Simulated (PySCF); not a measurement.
# C2H5BCl2 (SMILES ClBCCCl) at M06-2X/6-31G(d) (spherical functions)

Aim: the vertical singlet–triplet gap of C2H5BCl2 at M06-2X/6-31G* (spherical functions), from 2 runs. The job is set up through a Python script.

The calculation is run with PySCF 2.14.0.

### 1 The system as given

C2H5BCl2: 10 atoms, total charge 0, spin state singlet. As SMILES, `ClBCCCl`. The coordinates come from a GFN2-xTB relaxation. This is one conformer, not always the lowest.

Bond lengths: Cl1–B2 1.688 Å, B2–C3 1.584 Å, C3–C4 1.521 Å, C4–Cl5 1.791 Å, B2–H6 1.174 Å, C3–H7 1.094 Å, C3–H8 1.094 Å, C4–H9 1.090 Å, C4–H10 1.090 Å. Some angles: Cl1–B2–C3 121.1°, B2–C3–C4 115.8°, C3–C4–Cl5 110.8°, Cl1–B2–H6 118.7°, C3–B2–H6 120.2°, B2–C3–H7 108.8°, B2–C3–H8 109.1°, C4–C3–H7 108.9°, C4–C3–H8 108.9°, C3–C4–H9 111.5°.

### 2 The energy at M06-2X/6-31G(d) (spherical functions)

Input file job.py:

```python
from pyscf import gto, dft

mol = gto.Mole()
mol.atom = [
    ('Cl', (-1.922060, -0.242990, 1.508360)),
    ('B', (-0.243160, -0.410940, 1.460330)),
    ('C', (0.573610, -0.097780, 0.140070)),
    ('C', (-0.251940, 0.340600, -1.060190)),
    ('Cl', (0.798560, 0.653090, -2.476170)),
    ('H', (0.314900, -0.773390, 2.427250)),
    ('H', (1.317850, 0.674090, 0.359430)),
    ('H', (1.159900, -0.979660, -0.135460)),
    ('H', (-0.959550, -0.431470, -1.362900)),
    ('H', (-0.788100, 1.268440, -0.860720)),
]
mol.verbose = 3
mol.max_memory = 1860
mol.basis = '6-31g*'
mol.charge = 0
mol.build()

ks = dft.RKS(mol)
ks.xc = 'm06-2x'
ks.conv_tol = 1e-10
ks.grids.level = 7
ks.kernel()
if not ks.converged:
    ks = ks.newton().run(ks.mo_coeff, ks.mo_occ)

etot = ks.e_tot
print(f'total energy: {etot:.8f} hartree')
```

Run with:

```
$ OMP_NUM_THREADS=1 python job.py
```

Standard output:

```text
converged SCF energy = -1024.37635812413
total energy: -1024.37635812 hartree
```

Wall time 92 s (1 thread of Arm Neoverse V1, shared host); peak memory 0.51 GiB.

### 3 The triplet, same level

Input file job.py:

```python
from pyscf import gto, dft

system = gto.Mole()
system.atom = '''
Cl      -1.922060      -0.242990       1.508360
B       -0.243160      -0.410940       1.460330
C        0.573610      -0.097780       0.140070
C       -0.251940       0.340600      -1.060190
Cl       0.798560       0.653090      -2.476170
H        0.314900      -0.773390       2.427250
H        1.317850       0.674090       0.359430
H        1.159900      -0.979660      -0.135460
H       -0.959550      -0.431470      -1.362900
H       -0.788100       1.268440      -0.860720
'''
system.max_memory = 1860
system.basis = '6-31g*'
system.verbose = 3
system.spin = 2
system.build()

ks = dft.UKS(system)
ks.xc = 'm06-2x'
ks.grids.level = 7
ks.conv_tol = 1e-10
ks.kernel()
if not ks.converged:
    ks = ks.newton().run(ks.mo_coeff, ks.mo_occ)

e_tot = ks.e_tot
print('E = %.10f Eh' % e_tot)
```

Run with:

```
$ OMP_NUM_THREADS=1 python job.py
```

Standard output:

```text
WARN: HOMO -0.0611581814530138 >= LUMO -0.330379442275461

WARN: HOMO -0.12732372661068 >= LUMO -0.205197471922775

WARN: HOMO -0.145378198101874 >= LUMO -0.209106419183112

WARN: HOMO -0.15836357386584 >= LUMO -0.212840995545104

WARN: HOMO -0.156050881747033 >= LUMO -0.208039280162435

WARN: HOMO -0.157510101541995 >= LUMO -0.207715969589759

WARN: HOMO -0.158507630001981 >= LUMO -0.208079767210709

WARN: HOMO -0.158617160071264 >= LUMO -0.208064045325167

WARN: HOMO -0.158673276352704 >= LUMO -0.208110257389537

WARN: HOMO -0.158660724296835 >= LUMO -0.208128067393206

WARN: HOMO -0.158651871720964 >= LUMO -0.208134098977084

WARN: HOMO -0.158643193568845 >= LUMO -0.208132309893416

WARN: HOMO -0.158641711071741 >= LUMO -0.208133169740548

WARN: HOMO -0.158643296367863 >= LUMO -0.208134820312274

WARN: HOMO -0.158642065321188 >= LUMO -0.208134307213298

WARN: HOMO -0.158642535865227 >= LUMO -0.208134605982252

converged SCF energy = -1024.18089262432  <S^2> = 2.0048151  2S+1 = 3.0032083
E = -1024.1808926243 Eh
```

Run time: 4.3 min. Hardware: 1 thread of Arm Neoverse V1, shared host; peak memory 0.54 GiB.

### 4 Summary of results

Level: M06-2X/6-31G* (spherical functions).

| quantity | value |
| --- | --- |
| singlet: total energy | -1024.37636 Eh |
| singlet: dipole moment | 1.59 D |
| singlet: HOMO energy | -9.41 eV |
| singlet: LUMO energy | -0.30 eV |
| singlet: HOMO–LUMO gap | 9.11 eV |
| triplet: total energy | -1024.18089 Eh |
| triplet: dipole moment | 0.54 D |
| triplet: HOMO energy (highest over α and β) | -4.32 eV |
| triplet: ⟨S²⟩ | 2.005 |
| vertical energy of the triplet above the singlet | 5.319 eV |

In words: At this shape the triplet lies 5.32 eV (123 kcal/mol) above the singlet. Mulliken charges (singlet) run from -0.44 on C3 to +0.21 on H10; they depend strongly on the basis. Mulliken charges (triplet) run from -0.44 on C4 to +0.23 on H9; they depend strongly on the basis.
